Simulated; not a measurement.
# C7: levels of theory, part 2 of 2

Aim: for C7, compare levels of theory; the runs are relaxing the atoms, batch in weak fields and harmonic vibrations.

DFT PBE, Gaussian basis cc-pVTZ, and further levels as typed in the inputs. The steps go on from the part before.

## 8. More of the same log: b3-vib

The log, continued, cut to the lines that bear on the results:

```text
[...]
reference -7249.45358969 eV, -266.4125055648 hartree; 21, 21 occupied and 189, 189 virtual orbitals, 1148 factors
[...]
1148 factors; their error is unknown
mean field -7249.45335422 eV, -266.4124969114 hartree, gradient 1.3e-6 eV, S^2 0.000000; 0 other end points of the search recorded, 0 dependent functions left out
[...]
reference -7249.45358815 eV, -266.4125055084 hartree; 21, 21 occupied and 189, 189 virtual orbitals, 1148 factors
[...]
1148 factors; their error is unknown
[...]
mean field -7249.45344769 eV, -266.4125003465 hartree, gradient 2.1e-6 eV, S^2 0.000000; 0 other end points of the search recorded, 0 dependent functions left out
[...]
reference -7249.45368169 eV, -266.4125089459 hartree; 21, 21 occupied and 189, 189 virtual orbitals, 1148 factors
[...]
1148 factors; their error is unknown
[...]
Total energy: -7249.45369220 eV, -266.4125093321 hartree
Atom 0 at     1.273939    -0.081506    -0.001800 Å, force    -0.000300    -0.000009     0.000464 eV/Å
Atom 1 at     0.970215     1.198799     0.005090 Å, force    -0.000092     0.000394    -0.000449 eV/Å
Atom 2 at    -0.345512     1.217644     0.006483 Å, force    -0.000072    -0.000354     0.000526 eV/Å
Atom 3 at    -1.620355     0.825841     0.006064 Å, force     0.000568     0.000093    -0.000466 eV/Å
Atom 4 at    -1.202348    -0.506654    -0.001312 Å, force     0.000706    -0.000609     0.000227 eV/Å
Atom 5 at    -0.223578    -1.291867    -0.006309 Å, force    -0.000533     0.000448     0.000070 eV/Å
Atom 6 at     1.167881    -1.410941    -0.008216 Å, force    -0.000277     0.000037    -0.000372 eV/Å
Dipole moment:     0.107666     0.134189     0.000405 e Å
Vibrations: 283.35 310.85 400.73 439.18 500.46 516.00 529.52 598.67 954.54 1024.23 1145.50 1170.49 1610.56 1666.26 1947.36 cm⁻¹, zero-point energy 0.811954 eV
```

It took 90 s on 4 threads of Arm Neoverse V1, shared host; peak memory 0.54 GiB.

Harmonic frequencies from the force constants, with rigid motions projected out (i: imaginary):

```
mode  cm⁻¹  IR (km/mol)
   1   283         35.4
   2   311          0.4
   3   401         29.2
   4   439        158.1
   5   501          0.0
   6   516          5.2
   7   530          0.0
   8   599         45.3
   9   955          0.9
  10  1025          3.3
  11  1146        108.5
  12  1171         40.6
  13  1611        149.8
  14  1667         90.5
  15  1948         15.4
```

## 9. Relaxing the atoms: wB97X-V, Gaussian basis cc-pVTZ

Contents of input.yaml:

```yaml
relax:
  f_tol: 0.001
  max_steps: 200
crystal:
  periodic: [false, false, false]
  atoms:
    - { symbol: C, position_ang: [1.515002, -0.004659, 0.0] }
    - { symbol: C, position_ang: [0.938123, 1.16337, 0.0] }
    - { symbol: C, position_ang: [-0.333367, 1.442989, 0.0] }
    - { symbol: C, position_ang: [-1.343734, 0.643746, 0.0] }
    - { symbol: C, position_ang: [-1.344686, -0.652614, 0.0] }
    - { symbol: C, position_ang: [-0.34789, -1.454991, 0.0] }
    - { symbol: C, position_ang: [0.936793, -1.186525, 0.0] }
basis:
  gaussian: { orbitals: cc-pVTZ }
hamiltonian:
  xc: { name: wB97X-V }
```

Started as:

```console
> dft run input.yaml --threads 4 --pin off --max-ram 6144MiB --backend cpu --events-out ev --progress --plain --runs-dir out
```

The program printed, cut to the lines that bear on the results:

```text
Warning: RAYON_NUM_THREADS=4 ignored (pool sized by the plan → 4); use --threads N
[...]
Functional definition: wB97X-V
[...]
      + integral(e_c_pw_opposite_spin*poly(b97_u_opposite, cos0, cos1)) + vv10(b, c)
1148 factors; their error is unknown
273 factors; integrals over basis functions are off by at most 1.6e-6 eV
[...]
mean field -7243.48911357 eV, -266.1933151105 hartree, gradient 3.9e-7 eV, S^2 0.000000; 8 other end points of the search recorded, 0 dependent functions left out
[...]
reference -7243.48911207 eV, -266.1933150552 hartree; 21, 21 occupied and 189, 189 virtual orbitals, 1148 factors
WARN: the results are in doubt because the forces break the atoms' symmetry
relax step   1: F+E_penalty+E_count = -7243.48911357 eV  Δ(F+E_penalty+E_count) = +0.000e0 eV  max|allowed force component| = 4.442e0 eV/Å  Δτ_max = 0.0000 Å  (527 SCF iters, accepted)
[...]
mean field -7246.77689946 eV, -266.3141390132 hartree, gradient 2.2e-5 eV, S^2 0.000000; 1 other end points of the search recorded, 0 dependent functions left out
[...]
reference -7246.77689793 eV, -266.3141389570 hartree; 21, 21 occupied and 189, 189 virtual orbitals, 1148 factors
Total energy: -7246.77689793 eV, -266.3141389570 hartree
Atom 0 at     1.239736    -0.088293    -0.003073 Å, force     0.000103     0.000034    -0.000027 eV/Å
Atom 1 at     0.977653     1.209351    -0.017917 Å, force    -0.000020    -0.000036     0.000069 eV/Å
Atom 2 at    -0.345986     1.182445    -0.013228 Å, force    -0.000003    -0.000048    -0.000109 eV/Å
Atom 3 at    -1.640228     0.836685    -0.004826 Å, force    -0.000178     0.000199     0.000091 eV/Å
Atom 4 at    -1.186086    -0.489682     0.009755 Å, force     0.000338    -0.000269    -0.000082 eV/Å
Atom 5 at    -0.209197    -1.272477     0.016004 Å, force    -0.000259     0.000147     0.000062 eV/Å
Atom 6 at     1.184349    -1.426713     0.013285 Å, force     0.000018    -0.000028    -0.000004 eV/Å
Dipole moment:     0.079389     0.099151    -0.001444 e Å
```

Wall time 3.5 min (4 threads of Arm Neoverse V1, shared host); peak memory 0.89 GiB.

The steps of the relaxation:

```csv
step,energy from step 1 (eV),largest force component (eV/Å)
1,0.0000,4.4418
2,-1.1593,3.9429
3,-2.1010,1.7126
4,-2.3820,1.6941
5,-2.6467,2.1960
6,-2.8047,2.0149
7,-2.8043,2.3348
8,-3.0102,1.0883
9,-3.1147,0.9142
10,-3.1616,1.1529
11,-3.2265,0.6564
12,-3.2846,0.2094
13,-3.2874,0.0758
14,-3.2878,0.0169
15,-3.2878,0.0047
16,-3.2878,0.0024
17,-3.2878,0.0023
18,-3.2878,0.0010
19,-3.2878,0.0003
```

Step 1 is the start. Step 7 was tried and not accepted.

Before: Bond lengths: C1–C2 1.303 Å, C2–C3 1.302 Å, C3–C4 1.288 Å, C4–C5 1.296 Å, C5–C6 1.280 Å, C1–C7 1.316 Å, C6–C7 1.312 Å. Angles: C1–C2–C3 128.7°, C2–C1–C7 127.6°, C2–C3–C4 129.3°, C3–C4–C5 128.4°, C4–C5–C6 128.8°, C5–C6–C7 129.4°, C1–C7–C6 127.9°.

After: Bond lengths: C1–C2 1.324 Å, C2–C3 1.324 Å, C3–C4 1.340 Å, C4–C5 1.402 Å, C5–C6 1.252 Å, C1–C7 1.340 Å, C6–C7 1.402 Å. Angles: C1–C2–C3 100.3°, C2–C1–C7 166.2°, C2–C3–C4 166.2°, C3–C4–C5 86.1°, C4–C5–C6 147.6°, C5–C6–C7 147.6°, C1–C7–C6 86.1°.

## 10. Batch in weak fields

It takes final geometries of earlier steps.

Contents of input.yaml:

```yaml
hamiltonian:
  xc: { name: wB97X-V }
batch:
  members: [f0p.yaml, f0m.yaml, f1p.yaml, f1m.yaml, f2p.yaml, f2m.yaml]
output:
  forces: true
scf:
  lower_state_search: "off"
# f0m.yaml, one of 6 members:
crystal:
  periodic: [false, false, false]
  atoms:
    - { symbol: C, position_ang: [1.23973593, -0.08829308, -0.00307275] }
    - { symbol: C, position_ang: [0.97765341, 1.20935104, -0.01791716] }
    - { symbol: C, position_ang: [-0.34598614, 1.18244471, -0.01322835] }
    - { symbol: C, position_ang: [-1.64022811, 0.83668528, -0.0048261] }
    - { symbol: C, position_ang: [-1.18608573, -0.48968212, 0.00975507] }
    - { symbol: C, position_ang: [-0.20919708, -1.27247721, 0.01600419] }
    - { symbol: C, position_ang: [1.18434873, -1.42671262, 0.0132851] }
basis:
  gaussian:
    orbitals: cc-pVTZ
    point_charges:
      - { charge: 2.500062, position_ang: [60.002892, -0.006955, 0.0] }
      - { charge: -2.500062, position_ang: [-59.997108, -0.006955, 0.0] }
```

The program printed, cut to the lines that bear on the results:

```text
Warning: RAYON_NUM_THREADS=4 ignored (pool sized by the plan → 4); use --threads N
[...]
Functional definition: wB97X-V
[...]
      + integral(e_c_pw_opposite_spin*poly(b97_u_opposite, cos0, cos1)) + vv10(b, c)
[...]
      + integral(e_c_pw_opposite_spin*poly(b97_u_opposite, cos0, cos1)) + vv10(b, c)
[...]
      + integral(e_c_pw_opposite_spin*poly(b97_u_opposite, cos0, cos1)) + vv10(b, c)
[...]
      + integral(e_c_pw_opposite_spin*poly(b97_u_opposite, cos0, cos1)) + vv10(b, c)
[...]
      + integral(e_c_pw_opposite_spin*poly(b97_u_opposite, cos0, cos1)) + vv10(b, c)
[...]
      + integral(e_c_pw_opposite_spin*poly(b97_u_opposite, cos0, cos1)) + vv10(b, c)
Member 2: Total energy: -7246.77906676 eV, -266.3142186601 hartree
Member 2: Atom 0 at     1.239736    -0.088293    -0.003073 Å, force     0.000385     0.018244    -0.000188 eV/Å
[...]
Member 4: Total energy: -7246.77694784 eV, -266.3141407913 hartree
Member 4: Atom 0 at     1.239736    -0.088293    -0.003073 Å, force     0.000228    -0.000131     0.005082 eV/Å
Member 4: Atom 1 at     0.977653     1.209351    -0.017917 Å, force     0.000129     0.000234    -0.001880 eV/Å
Member 4: Atom 2 at    -0.345986     1.182445    -0.013228 Å, force    -0.000131    -0.000182     0.005001 eV/Å
Member 4: Atom 3 at    -1.640228     0.836685    -0.004826 Å, force    -0.000393     0.000126    -0.007184 eV/Å
Member 4: Atom 4 at    -1.186086    -0.489682     0.009755 Å, force     0.000202    -0.000069     0.003069 eV/Å
Member 4: Atom 5 at    -0.209197    -1.272477     0.016004 Å, force     0.000096     0.000297     0.003211 eV/Å
Member 4: Atom 6 at     1.184349    -1.426713     0.013285 Å, force    -0.000131    -0.000274    -0.007277 eV/Å
Member 4: Dipole moment:     0.079387     0.099045     0.005882 e Å
Member 4: Checks for a lower state left out: stability, starts, cluster_reference, orbital_swaps, neighbouring_geometries, increment
```

It took 37 s on 4 threads of Arm Neoverse V1, shared host; peak memory 1.5 GiB.

## 11. Summary of results

The summary covers parts 1 to 2.

| step | level | energy above the lowest (eV) | charge | 2S+1 typed | ⟨S²⟩ | dipole (D) | time |
| --- | --- | --- | --- | --- | --- | --- | --- |
| 2 | PBE, Gaussian basis cc-pVTZ | 0.000 | 0 | 1 | 0.00 | 0.31 | 59 s |
| 4 | PBE, Gaussian basis cc-pVTZ | 0.000 | 0 | 1 | 0.00 | 0.31 | 33 s |
| 5 | B3LYP, Gaussian basis cc-pVTZ | 0.000 | 0 | 1 | 0.00 | 0.83 | 78 s |
| 7 | B3LYP, Gaussian basis cc-pVTZ | 0.000 | 0 | 1 | 0.00 | 0.83 | 90 s |
| 9 | wB97X-V, Gaussian basis cc-pVTZ | n/a | 0 | 1 | 0.00 | 0.61 | 3.5 min |

Energies compare only among runs of one formula, size, charge, level and basis; each such set counts from its lowest member.

```
                     quantity             value
 mean polarisability (step 3)          10.55 Å³
harmonic frequencies (step 4)  130 to 1878 cm⁻¹
   zero-point energy (step 4)          0.783 eV
 mean polarisability (step 6)          10.32 Å³
harmonic frequencies (step 7)  283 to 1948 cm⁻¹
   zero-point energy (step 7)          0.812 eV
mean polarisability (step 10)          10.17 Å³
```

In step 4 all modes are real: a minimum. In step 7 all modes are real: a minimum.
